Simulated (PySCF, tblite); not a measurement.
# C4H9BO: geometry, infrared bands and NMR shifts

Wanted: the infrared bands and NMR shifts of C4H9BO (`BOC/C=C/C`), by calculation.

The runs use tblite 0.8.0 and PySCF 2.14.0, with density-fitted response routines of our own; the level of theory stands in each step. All values are computed, except where a source is named. Atoms are numbered from 0 throughout.

### 1 Starting geometry

15 atoms, charge 0, multiplicity 1; geometry from: force field or distance geometry start.

Bonds of the start (Å): B0–O1 1.49, O1–C2 1.40, C2–C3 1.48, C3–C4 1.34, C4–C5 1.49, B0–H6 1.17, B0–H7 1.20, C2–H8 1.11, C2–H9 1.12, C3–H10 1.10, C4–H11 1.08, C5–H12 1.08, C5–H13 1.10, C5–H14 1.14.

### 2 Relaxing the molecule with GFN2-xTB

The job: settings as JSON, then the geometry in Å.

```
{"job": {"kind": "relax", "xc": "GFN2-xTB", "basis": "xTB"}, "charge": 0, "multiplicity": 1}
B      3.210800    -0.211700    -0.094400
O      1.916600    -0.323400    -0.830000
C      0.978900    -0.539100     0.190400
C     -0.407400    -0.675900    -0.299000
C     -1.314100     0.201400     0.155800
C     -2.721300     0.072000    -0.325400
H      3.826100    -1.203900     0.027300
H      3.195400     0.615600     0.776700
H      1.119800     0.299900     0.903000
H      1.266900    -1.461800     0.753500
H     -0.680200    -1.491500    -0.980900
H     -1.052300     1.004700     0.836100
H     -2.886800     0.375900    -1.350500
H     -3.145700    -0.929200    -0.133800
H     -3.311200     0.769300     0.349300
```

Command:

```bash
OMP_NUM_THREADS=1 python probes_run.py task.json out
```

One launch serves the whole session: the jobs run in the order shown.

Output:

```text
step      E/eV     max force
  0    -500.76061    2.770
  1    -501.05426    1.473
  2    -501.15501    1.504
  3    -501.22208    0.746
  4    -501.27745    0.683
  5    -501.31492    0.705
  6    -501.35708    0.594
  7    -501.42209    0.966
  8    -501.51354    1.350
  9    -501.62480    1.164
 10    -501.76358    0.907
 11    -501.85665    0.767
 12    -501.95204    0.705
 13    -502.03132    0.786
 14    -502.09399    0.753
 15    -502.13192    0.426
 16    -502.15574    0.400
 17    -502.18032    0.340
 18    -502.19766    0.355
 19    -502.20485    0.235
 20    -502.21368    0.211
 21    -502.22381    0.337
 22    -502.23716    0.347
 23    -502.24921    0.271
 24    -502.25938    0.280
 25    -502.26851    0.247
 26    -502.27525    0.272
 27    -502.27982    0.197
 28    -502.28321    0.152
 29    -502.28693    0.177
 30    -502.29183    0.227
 31    -502.29788    0.207
 32    -502.30456    0.213
 33    -502.31151    0.220
 34    -502.31873    0.214
 35    -502.32660    0.232
 36    -502.33415    0.236
 37    -502.34045    0.214
 38    -502.34420    0.192
 39    -502.34614    0.120
 40    -502.34718    0.078
 41    -502.34786    0.063
 42    -502.34832    0.057
 43    -502.34878    0.055
 44    -502.34928    0.064
 45    -502.34983    0.063
 46    -502.35039    0.061
 47    -502.35090    0.064
 48    -502.35139    0.060
 49    -502.35193    0.057
 50    -502.35259    0.068
 51    -502.35346    0.079
 52    -502.35448    0.092
 53    -502.35544    0.081
 54    -502.35613    0.060
 55    -502.35663    0.045
 56    -502.35711    0.059
 57    -502.35768    0.069
 58    -502.35831    0.066
 59    -502.35896    0.067
 60    -502.35968    0.074
 61    -502.36068    0.081
 62    -502.36217    0.093
 63    -502.36427    0.117
 64    -502.36673    0.157
 65    -502.36974    0.191
 66    -502.37231    0.229
 67    -502.37728    0.186
 68    -502.38213    0.171
 69    -502.38744    0.184
 70    -502.39073    0.225
 71    -502.39612    0.255
 72    -502.40090    0.206
 73    -502.40497    0.186
 74    -502.39655    0.454
 75    -502.40888    0.183
 76    -502.41018    0.134
 77    -502.41283    0.110
 78    -502.41714    0.110
 79    -502.41916    0.136
 80    -502.42047    0.089
 81    -502.42133    0.084
 82    -502.42213    0.057
 83    -502.42285    0.088
 84    -502.42320    0.057
 85    -502.42366    0.041
 86    -502.42394    0.045
 87    -502.42422    0.053
 88    -502.42450    0.044
 89    -502.42482    0.042
 90    -502.42506    0.029
 91    -502.42517    0.021
 92    -502.42521    0.016
 93    -502.42524    0.016
 94    -502.42528    0.015
 95    -502.42531    0.012
 96    -502.42533    0.009
```

The steps of the relaxation: (not every step is listed)

```
step  energy from step 0 (eV)  largest force (eV/Å)
   0                   0.0000                2.7701
   1                  -0.2937                1.4728
   2                  -0.3944                1.5035
   3                  -0.4615                0.7458
   4                  -0.5168                0.6829
   5                  -0.5543                0.7051
   6                  -0.5965                0.5940
   7                  -0.6615                0.9661
   8                  -0.7529                1.3503
  16                  -1.3951                0.3996
  24                  -1.4988                0.2799
  32                  -1.5439                0.2135
  40                  -1.5866                0.0782
  48                  -1.5908                0.0596
  56                  -1.5965                0.0593
  64                  -1.6061                0.1566
  72                  -1.6403                0.2061
  80                  -1.6599                0.0893
  88                  -1.6639                0.0442
  91                  -1.6646                0.0213
  92                  -1.6646                0.0161
  93                  -1.6646                0.0156
  94                  -1.6647                0.0149
  95                  -1.6647                0.0122
  96                  -1.6647                0.0087
```

Distances of close pairs at the start and the end, largest changes first:

```
  bond  before (Å)  after (Å)  change (Å)
 B0–O1       1.493      1.319      -0.174
C5–H14       1.136      1.090      -0.046
 C2–C3       1.477      1.500      +0.024
 C2–H9       1.119      1.099      -0.020
 C3–C4       1.341      1.322      -0.019
 B0–H7       1.201      1.183      -0.019
C5–H13       1.104      1.087      -0.017
C3–H10       1.098      1.081      -0.016
```

The final coordinates are the input of the step that follows.

### 3 Infrared spectrum with GFN2-xTB

The job: settings as JSON, then the geometry in Å.

```
{"job": {"kind": "ir", "xc": "GFN2-xTB", "basis": "xTB"}, "charge": 0, "multiplicity": 1}
B      2.935126    -0.179660    -0.368157
O      1.960688    -1.032992    -0.119007
C      0.921352    -0.817572     0.816797
C     -0.406446    -0.812207     0.118691
C     -1.249621     0.206354     0.130329
C     -2.572271     0.222714    -0.558291
H      3.705430    -0.518949    -1.183743
H      3.035572     0.854896     0.196432
H      1.075293     0.124960     1.356762
H      0.959344    -1.649599     1.533747
H     -0.631182    -1.711507    -0.438099
H     -1.001590     1.105064     0.681616
H     -2.616571     1.049030    -1.267024
H     -2.748711    -0.708393    -1.090205
H     -3.370826     0.370196     0.168242
```

Output:

```text
mode    cm-1     km/mol
  1      43.1      0.07
  2      74.0      0.13
  3     156.5      0.92
  4     171.9      1.26
  5     266.0      1.17
  6     363.0      2.78
  7     388.7      2.37
  8     457.7      0.52
  9     540.1      3.06
 10     732.1      0.30
 11     888.5    126.84
 12     914.2      5.13
 13     928.2      3.35
 14     969.0     37.59
 15    1001.8     36.91
 16    1003.3     38.12
 17    1042.4      0.45
 18    1114.2      8.04
 19    1138.4      7.28
 20    1172.5      6.74
 21    1205.4     16.41
 22    1258.7     22.31
 23    1288.4      3.43
 24    1325.3     33.49
 25    1366.8    193.54
 26    1400.9      5.02
 27    1457.3      1.24
 28    1475.4      5.20
 29    1482.4      7.37
 30    1738.9      7.24
 31    2516.6    178.14
 32    2627.9    177.08
 33    2884.6     38.59
 34    2906.6     48.01
 35    3001.4     25.41
 36    3016.1     26.68
 37    3042.6      0.32
 38    3053.8     48.62
 39    3074.9     61.41
```

Which atoms move in the most intense modes:

```csv
cm⁻¹,km/mol,atoms
888,126.8,"H7 38 %, H6 34 %, B0 26 %"
1367,193.5,"B0 44 %, O1 36 %"
2517,178.1,H7 92 %
2628,177.1,H6 91 %
2885,38.6,H9 84 %
2907,48.0,H8 86 %
3054,48.6,"H11 45 %, H13 41 %"
3075,61.4,H10 86 %
```

### 4 Shielding tensors: PBE0/pcSseg-1

Settings changed since step 3:

```diff
@@ -1,2 +1,2 @@
-{"job": {"kind": "ir", "xc": "GFN2-xTB", "basis": "xTB"}, "charge": 0, "multiplicity": 1}
+{"job": {"kind": "nmr", "xc": "PBE0", "basis": "pcSseg-1"}, "charge": 0, "multiplicity": 1}
 B      2.935126    -0.179660    -0.368157
```

Method: GIAO PBE0/pcSseg-1 NMR shielding, non-relativistic, gas phase.

Output:

```text
coarse grid: 12096 points
cycle   1  E = -257.4553954573  dE =  6.046e-01  |g| = 5.823e-01  |ddm| = 3.236e+00
cycle   2  E = -257.3767850142  dE =  7.861e-02  |g| = 8.833e-01  |ddm| = 1.131e+00
cycle   3  E = -257.5222656591  dE = -1.455e-01  |g| = 1.165e-01  |ddm| = 7.528e-01
cycle   4  E = -257.5248891950  dE = -2.624e-03  |g| = 3.373e-02  |ddm| = 1.042e-01
cycle   5  E = -257.5251314312  dE = -2.422e-04  |g| = 1.312e-02  |ddm| = 3.572e-02
cycle   6  E = -257.5251708796  dE = -3.945e-05  |g| = 4.470e-03  |ddm| = 1.271e-02
cycle   7  E = -257.5251757515  dE = -4.872e-06  |g| = 5.600e-04  |ddm| = 3.772e-03
final grid: 115600 points
cycle   8  E = -257.5717116809  dE = -3.061e-05  |g| = 1.122e-02  |ddm| = 2.427e-02
cycle   9  E = -257.5716867845  dE =  2.490e-05  |g| = 1.653e-02  |ddm| = 1.658e-02
cycle  10  E = -257.5717363314  dE = -4.955e-05  |g| = 1.872e-03  |ddm| = 1.065e-02
cycle  11  E = -257.5717371226  dE = -7.912e-07  |g| = 2.142e-04  |ddm| = 1.709e-03
cycle  12  E = -257.5717371304  dE = -7.806e-09  |g| = 1.259e-04  |ddm| = 2.556e-04
cycle  13  E = -257.5717371340  dE = -3.596e-09  |g| = 3.735e-05  |ddm| = 1.163e-04
cycle  14  E = -257.5717371344  dE = -3.758e-10  |g| = 6.437e-06  |ddm| = 3.897e-05
converged SCF energy = -257.5717371344

GIAO shielding tensors (ppm)
atom      isotropic    diamagn.    paramagn.     s11        s22        s33       span
  0 B       55.745     195.141    -139.396     25.011     43.225     98.999     73.988
  1 O       93.462     394.574    -301.112   -116.858     55.388    341.854    458.712
  2 C      105.561     246.008    -140.447     74.890     94.631    147.162     72.271
  3 C       49.493     257.410    -207.917    -61.916     69.657    140.738    202.654
  4 C       49.406     257.236    -207.830    -59.939     55.591    152.566    212.505
  5 C      165.053     247.007     -81.954    152.648    156.519    185.992     33.343
  6 H       26.828      30.040      -3.212     26.055     26.432     27.996      1.941
  7 H       26.531      31.213      -4.682     24.988     26.642     27.963      2.975
  8 H       27.340      32.090      -4.750     24.406     28.397     29.215      4.809
  9 H       26.517      28.732      -2.215     23.284     26.600     29.667      6.383
 10 H       25.438      32.940      -7.502     22.860     24.681     28.772      5.912
 11 H       25.747      34.228      -8.481     23.846     24.379     29.015      5.169
 12 H       29.764      28.708       1.056     26.067     27.651     35.573      9.506
 13 H       29.906      29.328       0.578     26.316     29.217     34.186      7.869
 14 H       29.812      27.484       2.329     26.062     27.562     35.812      9.750
```

It took 38 s on 1 thread of Arm Neoverse N1, shared host; peak memory 0.7 GiB.

The references, computed at this level on geometries of the same kind, shield at (ppm): 1H TMS 31.72, 13C TMS 186.9, 17O H2O 336.1, 11B BF3·OEt2 100.1. Their shielding less the atom's gives the shift. The references are single molecules in the gas phase, so shifts against H2O, NH3, PH3, H3PO4 or CFCl3 are not on the usual liquid scales and can be off by tens of ppm. Atoms listed in one row are averaged.

| atoms | environment | σ (ppm) | δ (ppm) | δ scaled to CDCl3 |
| --- | --- | --- | --- | --- |
| C4 | alkene CH | 49.4 | 137.5 | 132.3 |
| C3 | alkene CH | 49.5 | 137.4 | 132.2 |
| C2 | allylic sp3 CH2 bonded to O | 105.6 | 81.4 | 77.5 |
| C5 | allylic methyl carbon | 165.1 | 21.9 | 19.4 |
| H10 | hydrogen on an alkene CH | 25.44 | 6.28 | 6.03 |
| H11 | hydrogen on an alkene CH | 25.75 | 5.97 | 5.73 |
| H6, H7 | hydrogen on a boron bonded to O | 26.68 | 5.04 | – |
| H8, H9 | hydrogen on an allylic sp3 CH2 bonded to O | 26.93 | 4.79 | 4.62 |
| H12, H13, H14 | hydrogen on an allylic methyl carbon | 29.83 | 1.89 | 1.89 |
| B0 | boron bonded to O, 2 H | 55.7 | 44.3 | – |
| O1 | oxygen bonded to C, B | 93.5 | 242.6 | – |

The scaled column applies a straight-line fit of computed shieldings to shifts measured in CDCl3 (root-mean-square error 0.16 ppm for H, 1.9 ppm for C).

The run also stored atomic charges by several schemes (e):

| atoms | Mulliken | IAO | Hirshfeld | ESP fit |
| --- | --- | --- | --- | --- |
| B0 | 0.28 | 0.13 | 0.15 | 0.46 |
| O1 | -0.46 | -0.34 | -0.15 | -0.33 |
| C2 | 0.12 | -0.05 | 0.02 | 0.02 |
| C3 | -0.19 | -0.17 | -0.06 | -0.36 |
| C4 | -0.22 | -0.13 | -0.03 | 0.09 |
| C5 | -0.22 | -0.42 | -0.11 | -0.45 |

Mayer bond orders: B0–O1 1.30, O1–C2 0.85, C2–C3 1.05, C3–C4 1.89, C4–C5 1.06.

The fields below are evaluated on a grid from the run's orbitals.

Frontier orbitals at PBE0/pcSseg-1, with the share of their density that lies nearest to each atom:

| orbital | energy (eV) | lies on |
| --- | --- | --- |
| HOMO | -7.57 | C3, C4 about 35 % each |
| LUMO | -0.13 | B0 38 %; H6, H7 about 14 % each; O1 13 % |

ELF in a plane through or near 5 of the atoms.

Ten even steps from ' ' (0.00) to '@' (1.00):
```
                                                        
                                                        
                                                        
                                                        
                                    ..**%%==            
            ..::::..                **@@@@@@==          
        ..::--====::        ::..    ##@@@@@@##          
        ==++++----::..    ::++++--..##@@@@@@==          
      ..**##--%%  ++++    --##%%******--++++::          
      ..==++::  ==%%##....++##@@####**++::++==..        
        ....::**%%++**--==**--****==******++==..        
            ::**%%++##==****==::++..::++++--..          
            ..==**++::--==++**##++                      
              ....  ..==....==**==                      
                    ..++..  ..::..                      
                    ::==..                              
                      ..                                
                                                        
                                                        
                                                        
```
The map spans 12.4 Å across and 8.9 Å up, centred on the molecule. Atoms in the plane (x, y in Å): B0 (-2.9, 0.6), O1 (-2.0, -0.4), C3 (0.3, -0.6), C5 (2.6, 0.3), H12 (2.8, 1.4).

log10 of the density (e/Å³) in the same plane.

Ten even steps from '0' (-4.0) to '9' (1.4):
```
0000000000000000000000000000
0000000000000000000000000000
0000000000000000000000000000
0000112221100000012222100000
0001223332210011123443210000
0012344444321222334554320000
0012455555422334445675431000
0123466665533445556776532000
0123567976654556667876542100
0123456778765667777986542100
0012455689876777767776542100
0012345678877798766665432000
0000124566666677654444321000
0000013445565566543332210000
0000001234454444432211100000
0000000123444333321000000000
0000000012232222110000000000
0000000000111000000000000000
0000000000000000000000000000
0000000000000000000000000000
```
The map spans 12.4 Å across and 8.9 Å up, centred on the molecule. Atoms in the plane (x, y in Å): B0 (-2.9, 0.6), O1 (-2.0, -0.4), C3 (0.3, -0.6), C5 (2.6, 0.3), H12 (2.8, 1.4).

On the surface of density 0.002 e/bohr³ the electrostatic potential runs from -1.19 V near O1 to 0.86 V near B0.

### 5 What came out

| quantity | value |
| --- | --- |
| strongest single infrared mode (GFN2-xTB) | 1367 cm⁻¹, 194 km/mol |
| zero-point energy (GFN2-xTB) | 76.5 kcal/mol |
| 13C shifts against TMS (PBE0/pcSseg-1) | 137.5, 137.4, 81.4, 21.9 ppm |
| 1H shifts against TMS (PBE0/pcSseg-1, means over atoms taken as alike) | 6.28, 5.97, 5.04, 4.79, 1.89 ppm |
| 11B shifts against BF3·OEt2 (PBE0/pcSseg-1) | 44.3 ppm |
| 17O shifts against H2O (PBE0/pcSseg-1) | 242.6 ppm |
| surface potential, least and greatest | -1.19 V and 0.86 V |

Over 96 steps the energy fell by 1.665 eV; of the close pairs, B0–O1 changed most, 1.493 to 1.319 Å. All 39 modes are real, so the xTB geometry is a minimum. The strongest single mode, at 1367 cm⁻¹, moves mainly B0 and O1. Unscaled tight-binding wavenumbers are off by several per cent, some by more. Its intensities can rank the bands wrongly. At PBE0/pcSseg-1: The largest span, 459 ppm, is at O1, where the paramagnetic term is -301 ppm.
